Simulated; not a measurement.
# Bis(4-fluorophenyl)iodonium (C₁₂H₈F₂I+): trial inputs and their diagnosis

1 input was typed for bis(4-fluorophenyl)iodonium (C₁₂H₈F₂I+). Each is run as it stands; the log then has to tell whether the result can be used.

The runs use an electronic-structure code, Gaussian basis; the settings change from run to run.

7 further runs of the same task are left out: 3 that didn't finish, 4 set aside as unsound or not needed.

## (1) The molecule

An earlier r2SCAN-D4/def2-SVP relaxation fixed the geometry. I takes a core potential in def2 sets; no spin-orbit term is included.

SMILES `Fc1ccc([I+]c2ccc(F)cc2)cc1`, 23 atoms, charge 1, spin multiplicity 1.

Atoms are counted from 1 here; the program's logs count them from 0.

Bond lengths: F1–C2 1.320 Å, C2–C3 1.398 Å, C2–C15 1.398 Å, C3–C4 1.394 Å, C3–H16 1.093 Å, C4–C5 1.398 Å, C4–H17 1.093 Å, C5–I6 2.130 Å, C5–C14 1.398 Å, I6–C7 2.130 Å, C7–C8 1.398 Å, C7–C13 1.399 Å, C8–C9 1.394 Å, C8–H18 1.093 Å, C9–C10 1.399 Å, C9–H19 1.093 Å, C10–F11 1.320 Å, C10–C12 1.398 Å and more. Angles: F1–C2–C3 118.9°, F1–C2–C15 118.8°, C3–C2–C15 122.3°, C2–C3–C4 119.2°, C2–C3–H16 119.6°, C4–C3–H16 121.2°, C3–C4–C5 117.9°, C3–C4–H17 120.0°, C5–C4–H17 122.1°, C4–C5–I6 118.3°, C4–C5–C14 123.5°, I6–C5–C14 118.1°, C5–I6–C7 100.5°, I6–C7–C8 118.4°, I6–C7–C13 118.1°, C8–C7–C13 123.5°, C7–C8–C9 117.9°, C7–C8–H18 122.1° and more.

## (2) Input 1

File in.yaml:

```yaml
crystal:
  periodic: [false, false, false]
  atoms:
    - {symbol: F, position_ang: [4.835020, 0.418240, 1.319591]}
    - {symbol: C, position_ang: [3.772608, 0.234782, 0.557137]}
    - {symbol: C, position_ang: [3.217637, -1.045349, 0.470088]}
    - {symbol: C, position_ang: [2.096825, -1.246803, -0.334629]}
    - {symbol: C, position_ang: [1.574919, -0.144684, -1.017914]}
    - {symbol: I, position_ang: [-0.143227, -0.435186, -2.242576]}
    - {symbol: C, position_ang: [-1.690707, -0.206887, -0.797491]}
    - {symbol: C, position_ang: [-2.144962, 1.083687, -0.508328]}
    - {symbol: C, position_ang: [-3.153403, 1.222805, 0.444503]}
    - {symbol: C, position_ang: [-3.669194, 0.078836, 1.062349]}
    - {symbol: F, position_ang: [-4.625349, 0.217184, 1.962515]}
    - {symbol: C, position_ang: [-3.211037, -1.206527, 0.758004]}
    - {symbol: C, position_ang: [-2.200336, -1.359367, -0.190803]}
    - {symbol: C, position_ang: [2.122120, 1.139540, -0.943786]}
    - {symbol: C, position_ang: [3.244736, 1.326582, -0.137487]}
    - {symbol: H, position_ang: [3.670397, -1.869266, 1.027249]}
    - {symbol: H, position_ang: [1.656508, -2.243205, -0.417652]}
    - {symbol: H, position_ang: [-1.737541, 1.968307, -1.004369]}
    - {symbol: H, position_ang: [-3.548650, 2.206627, 0.710718]}
    - {symbol: H, position_ang: [-3.649916, -2.071237, 1.262923]}
    - {symbol: H, position_ang: [-1.835064, -2.358415, -0.441410]}
    - {symbol: H, position_ang: [1.701131, 1.983023, -1.496031]}
    - {symbol: H, position_ang: [3.717476, 2.307314, -0.042610]}
basis:
  gaussian: {orbitals: def2-mTZVP, fitting: {mean_field: cc-pVTZ-jkfit}, point_charges: [{charge: 1.00, position_ang: [9.229, 0.059, -0.762]}]}
total_charge: 1
hamiltonian: {xc: {name: CCSD(T)}}
scf: {lower_state_search: off}
```

Run with:

```bash
$ dft run in.yaml --threads 4 --pin off --events-out ev --progress --plain --max-ram 6963MiB
```

Standard output:

```text
Error: YAML parse error: error: line 30 column 19: hamiltonian.xc: no functional is named "CCSD(T)"; the names, which are not case-sensitive, are SVWN5, SPW92, PBE, PBE0, PBEsol, revPBE, revPBE0, RPBE, rPW86-PBE, HSE06, wPBEh, LC-wPBE, HISS, HF, BLYP, B3LYP, B3LYP5, BHLYP, CAM-B3LYP, r2SCAN, r2SCANh, r2SCAN0, r2SCAN50, B97, wB97, wB97X, wB97X-V, B97M-V, wB97M-V, B2PLYP, B2GP-PLYP, PBE0-DH, PBE-QIDH
  --> <input>:30:19
   |
28 |   gaussian: {orbitals: def2-mTZVP, fitting: {mean_field: cc-pVTZ-jkfit}, point_char…
29 | total_charge: 1
30 | hamiltonian: {xc: {name: CCSD(T)}}
   |                   ^ hamiltonian.xc: no functional is named "CCSD(T)"; the names, which are not case-sensitive, are SVWN5, SPW92, PBE, PBE0, PBEsol, revPBE, revPBE0, RPBE, rPW86-PBE, HSE06, wPBEh, LC-wPBE, HISS, HF, BLYP, B3LYP, B3LYP5, BHLYP, CAM-B3LYP, r2SCAN, r2SCANh, r2SCAN0, r2SCAN50, B97, wB97, wB97X, wB97X-V, B97M-V, wB97M-V, B2PLYP, B2GP-PLYP, PBE0-DH, PBE-QIDH
31 | scf: {lower_state_search: off}
   |
```

It took 0.05 s on 4 threads of Arm Neoverse V2, shared host.

What is wrong: Refused before any calculation. The method's name isn't one that the program takes here. Cure: set xc to hf, put the coupled-cluster method under correlation, and drop any dispersion key, and remove the point charge.

## (3) Summary

| input | level | ended | cause | time |
| --- | --- | --- | --- | --- |
| 1 | CCSD(T)/def2-mTZVP | refused | the method's name isn't one that the program takes here | 0.05 s |

**Reading.** 1 refused. A refusal costs next to no computing time.
